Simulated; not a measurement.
# HBrO (triplet): trial inputs and their diagnosis at distance Br1–H2 along a hydrogen transfer = 1.569 Å

1 input is run for HBrO (triplet) as typed; the log has to tell whether the result can be used and what must change.

Method: the settings change from run to run; program: unnamed code, Gaussian basis.

8 further runs of the same task are left out: 1 for a mislabelled method, 4 that didn't finish, 3 set aside as unsound or not needed.

## 1. The system

The geometry derives from fragments relaxed apart (PBE0/def2-TZVP) and kept rigid, so it is no stationary point. A hydrogen atom is moved between rigid fragments. No spin-orbit coupling is included. 

3 atoms, charge 0, spin multiplicity 3.

Atoms are counted from 1 here; the program's logs count them from 0.

Bond lengths: Br1–H2 1.569 Å, H2–O3 1.189 Å. Angles: Br1–H2–O3 180.0°.

## 2. Input 1

The input, in.yaml:

```yaml
crystal:
  periodic: [false, false, false]
  atoms:
    - {symbol: Br, position_ang: [0.000000, 0.000000, -1.442333]}
    - {symbol: H, position_ang: [0.000000, 0.000000, 0.126667]}
    - {symbol: O, position_ang: [0.000000, 0.000000, 1.315667]}
basis:
  gaussian: {orbitals: cc-pVDZ}
correlation: {method: sc_nevpt2, electrons: outside_noble_gas, active_space: {window: {electrons: 4, orbitals: 4}}}
scf: {lower_state_search: off}
magnetization: {spin_polarized: true, initial_magnetization: 2}
```

Run with:

```console
$ dft run in.yaml --threads 1 --pin off --events-out ev --progress --plain --max-ram 2393MiB
```

The log of the run:

```text
Error: invalid value for `correlation.active_space`: it starts from restricted Hartree–Fock orbitals; set hamiltonian.xc: hf without magnetization.spin_polarized
```

Run time: 0.03 s. Hardware: 1 thread of Arm Neoverse V2, shared host.

**Diagnosis.** The run was refused. An active space is asked on unrestricted orbitals. To mend it, drop spin_polarized: true.

## 3. How the runs ended

```
input                level    ended                                              cause    time
    1  NEVPT2(4,4)/cc-pVDZ  refused  an active space is asked on unrestricted orbitals  0.03 s
```

1 refused.
